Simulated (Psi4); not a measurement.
**Two attempts at C7H8OSi (SMILES C1=C[C@H]2C=C[Si@H](C=C2)O1)**

Aim: the energy of C7H8OSi at CAM-B3LYP/STO-6G (DKH2).

Program for the calculation: Psi4 1.11.

1 further run of the same task is left out (it didn't finish).

### Step 1. The molecule

The species is C7H8OSi (17 atoms), meant as a singlet with charge 0. As SMILES, `C1=C[C@H]2C=C[Si@H](C=C2)O1`. Geometry: relaxed at GFN2-xTB.

Some bond lengths: C1–C2 1.327 Å, C2–C3 1.520 Å, C3–C4 1.510 Å, C4–C5 1.328 Å, C5–Si6 1.881 Å, Si6–C7 1.881 Å, C3–C8 1.510 Å, C7–C8 1.328 Å, C1–O9 1.347 Å, Si6–O9 1.655 Å, C1–H10 1.085 Å, C2–H11 1.079 Å, C3–H12 1.093 Å, C4–H13 1.084 Å, C5–H14 1.080 Å, Si6–H15 1.447 Å. Some angles: C1–C2–C3 126.8°, C2–C1–O9 127.9°, C2–C3–C4 108.9°, C2–C3–C8 108.9°, C4–C3–C8 113.4°, C3–C4–C5 122.1°, C4–C5–Si6 113.5°, C5–Si6–C7 99.1°, C5–Si6–O9 105.1°, C7–Si6–O9 105.1°.

### Step 2. The input as first written

run_ase.py

```python
import numpy as np
from ase.calculators.psi4 import Psi4
from ase import Atoms

a = Atoms(['C', 'C', 'C', 'C', 'C', 'Si', 'C', 'C', 'O', 'H', 'H', 'H', 'H', 'H', 'H', 'H', 'H'], positions=[
    [-0.712480, -1.787710, 0.000000],
    [-1.463190, -0.692980, 0.000000],
    [-0.974110, 0.746540, 0.000000],
    [-0.182880, 0.993460, 1.262520],
    [1.043590, 0.513140, 1.431360],
    [1.636060, -0.553320, 0.000000],
    [1.043590, 0.513140, -1.431360],
    [-0.182880, 0.993460, -1.262520],
    [0.632490, -1.869280, 0.000000],
    [-1.174010, -2.769640, 0.000000],
    [-2.533590, -0.830010, 0.000000],
    [-1.852770, 1.397450, 0.000000],
    [-0.688340, 1.569390, 2.028920],
    [1.581610, 0.700160, 2.348370],
    [2.933610, -1.193370, 0.000000],
    [1.581610, 0.700160, -2.348370],
    [-0.688340, 1.569390, -2.028920],
])
calc = Psi4(atoms=a, method='cam-b3lyp', basis='STO-6G', memory='3300MB', num_threads=1, charge=0, multiplicity=1, label='c7h8osi', reference='rks')
calc.psi4.set_options({'scf_type': 'direct', 'maxiter': 5, 'relativistic': 'dkh', 'dkh_order': 2})
a.calc = calc

print(f'energy: {a.get_potential_energy():.6f} eV')
```

Run with:

```bash
$ python run_ase.py
```

c7h8osi.dat:

```text
Relativistic analytic gradients are not implemented yet, re-routing to finite differences.

   => Loading Basis Set <=

    Name: STO-6G
    Role: ORBITAL
    Keyword: BASIS

         ---------------------------------------------------------
                                   SCF
                              RKS Reference
                        1 Threads,   3147 MiB Core
         ---------------------------------------------------------

  ==> Geometry <==

    Molecular point group: c1
    Full point group: Cs

    Geometry (in Angstrom), charge = 0, multiplicity = 1:

       Center              X                  Y                   Z               Mass
    ------------   -----------------  -----------------  -----------------  -----------------
         C           -0.991096494705    -1.575424871827     0.000000000000    12.000000000000
         C           -1.741806494705    -0.480694871827     0.000000000000    12.000000000000
         C           -1.252726494705     0.958825128173     0.000000000000    12.000000000000
[... 13 lines of this table left out ...]
         H           -0.966956494705     1.781675128173    -2.028920000000     1.007825032230

  Running in c1 symmetry.

[... 82 lines left out ...]
    Weights Tolerance      =       1.00E-15
[... 33 lines left out ...]
   => Auxiliary Basis Set <=

  Basis Set: (STO-6G AUX)
    Blend: DEF2-UNIVERSAL-JKFIT
    Number of shells: 286
    Number of basis functions: 874
    Number of Cartesian functions: 1031
    Spherical Harmonics?: true
    Max angular momentum: 4

  Cached 100.0% of DFT collocation blocks in 0.496 [GiB].

    Computing 2-order Douglas-Kroll-Hess integrals.
    Adding Douglas-Kroll-Hess corrections to the potential integrals.
  Minimum eigenvalue in the overlap matrix is 1.8257935831E-01.
  Reciprocal condition number of the overlap matrix is 7.0132691492E-02.
    Using symmetric orthogonalization.

  ==> Pre-Iterations <==

  SCF Guess: Superposition of Atomic Densities via on-the-fly atomic UHF (no occupation information).

   -------------------------
    Irrep   Nso     Nmo
   -------------------------
     A         57      57
   -------------------------
    Total      57      57
   -------------------------

  ==> Iterations <==

                           Total Energy        Delta E     RMS |[F,P]|

   @DF-RKS iter SAD:  -630.07665099403823   -6.30077e+02   0.00000e+00
   @DF-RKS iter   1:  -634.56882601377822   -4.49218e+00   5.00147e-03 ADIIS/DIIS
   @DF-RKS iter   2:  -634.59460792066830   -2.57819e-02   4.07640e-03 ADIIS/DIIS
   @DF-RKS iter   3:  -634.62329390138484   -2.86860e-02   8.92693e-04 ADIIS/DIIS
   @DF-RKS iter   4:  -634.62471146088478   -1.41756e-03   3.72372e-04 ADIIS/DIIS
   @DF-RKS iter   5:  -634.62497232944224   -2.60869e-04   8.32193e-05 DIIS

PsiException: Could not converge SCF iterations in 5 iterations.

PsiException: Could not converge SCF DF preiterations in 5 iterations.
```

On the terminal:

```text
Traceback (most recent call last):
psi4.driver.p4util.exceptions.SCFConvergenceError: Could not converge SCF iterations in 5 iterations.

During handling of the above exception, another exception occurred:

psi4.driver.p4util.exceptions.SCFConvergenceError: Could not converge SCF DF preiterations in 5 iterations.
```

Wall time 9.9 s (1 thread of Intel Xeon 6975P-C (Granite Rapids), shared host); peak memory 0.85 GiB.

### Step 3. Diagnosis

The iterations ended before the threshold was met.

The log says `psi4.driver.p4util.exceptions.SCFConvergenceError: Could not converge SCF DF preiterations in 5 iterations.`. What is wrong: the iteration cap is too low for convergence. To mend it: iteration cap at its default in place of 5.

### Step 4. The mended input

c7h8osi_ase.py

```python
import numpy as np
from ase.calculators.psi4 import Psi4
from ase import Atoms

a = Atoms(['C', 'C', 'C', 'C', 'C', 'Si', 'C', 'C', 'O', 'H', 'H', 'H', 'H', 'H', 'H', 'H', 'H'], positions=[
    [-0.712480, -1.787710, 0.000000],
    [-1.463190, -0.692980, 0.000000],
    [-0.974110, 0.746540, 0.000000],
    [-0.182880, 0.993460, 1.262520],
    [1.043590, 0.513140, 1.431360],
    [1.636060, -0.553320, 0.000000],
    [1.043590, 0.513140, -1.431360],
    [-0.182880, 0.993460, -1.262520],
    [0.632490, -1.869280, 0.000000],
    [-1.174010, -2.769640, 0.000000],
    [-2.533590, -0.830010, 0.000000],
    [-1.852770, 1.397450, 0.000000],
    [-0.688340, 1.569390, 2.028920],
    [1.581610, 0.700160, 2.348370],
    [2.933610, -1.193370, 0.000000],
    [1.581610, 0.700160, -2.348370],
    [-0.688340, 1.569390, -2.028920],
])
calc = Psi4(atoms=a, method='cam-b3lyp', basis='STO-6G', memory='3300MB', num_threads=1, charge=0, multiplicity=1, label='calc', reference='rks')
calc.psi4.set_options({'scf_type': 'direct', 'relativistic': 'dkh', 'dkh_order': 2})
a.calc = calc

print(f'energy: {a.get_potential_energy():.6f} eV')
```

Run with:

```bash
$ python c7h8osi_ase.py
```

calc.dat:

```text
[...]
  Running in c1 symmetry.
[...]
  Nuclear repulsion =  520.892739533464123
[...]
  Multiplicity = 1
[...]
  Nalpha       = 36
  Nbeta        = 36
[...]
    Number of basis functions: 57
[...]
   @DF-RKS iter   1:  -634.56882601377822   -4.49218e+00   5.00147e-03 ADIIS/DIIS
[...]
   @RKS iter  10:  -634.62474381316838   -1.22725e-08   9.08808e-07 DIIS
[...]
    Orbital Energies [Eh]
    ---------------------
    Doubly Occupied:
       1A    -66.478889     2A    -19.198248     3A    -10.254120
       4A    -10.243737     5A    -10.212972     6A    -10.212917
       7A    -10.179521     8A    -10.164327     9A    -10.164278
      10A     -5.269129    11A     -3.555552    12A     -3.554139
      13A     -3.552636    14A     -1.052194    15A     -0.871132
      16A     -0.782253    17A     -0.781554    18A     -0.705554
      19A     -0.635137    20A     -0.594548    21A     -0.547616
      22A     -0.533568    23A     -0.520650    24A     -0.471626
      25A     -0.463165    26A     -0.428397    27A     -0.420633
      28A     -0.407667    29A     -0.373525    30A     -0.354941
      31A     -0.354036    32A     -0.308974    33A     -0.273940
      34A     -0.254691    35A     -0.244243    36A     -0.175336
[...]
  @RKS Final Energy:  -634.62474381316838
   => Energetics <=
    Nuclear Repulsion Energy =            520.8927395334641233
    One-Electron Energy =               -1906.1268158755526656
    Two-Electron Energy =                 802.7702314021316852
    DFT Exchange-Correlation Energy =     -52.1608988732116217
    Empirical Dispersion Energy =           0.0000000000000000
    VV10 Nonlocal Energy =                  0.0000000000000000
    Total Energy =                       -634.6247438131683793
[...]
 Multipole Moments:
 ------------------------------------------------------------------------------------
     Multipole            Electronic (a.u.)      Nuclear  (a.u.)        Total (a.u.)
 ------------------------------------------------------------------------------------
 L = 1.  Multiply by 2.5417464519 to convert [e a0] to [Debye]
 Dipole X            :          3.1063423           -2.8459419            0.2604003
 Dipole Y            :         -2.3743644            2.6487143            0.2743499
 Dipole Z            :          0.0000000            0.0000000            0.0000000
 Magnitude           :                                                    0.3782541
[...]
```

On the terminal:

```text
energy: -17269.018885 eV
```

Run time: 51 s. Hardware: 1 thread of Intel Xeon 6975P-C (Granite Rapids), shared host; peak memory 0.84 GiB.

### Step 5. Outcome

Level: CAM-B3LYP/STO-6G (DKH2).

```
     quantity          value
 total energy  -634.62474 Eh
dipole moment         0.96 D
  HOMO energy       -4.77 eV
  LUMO energy        4.10 eV
HOMO–LUMO gap        8.87 eV
```
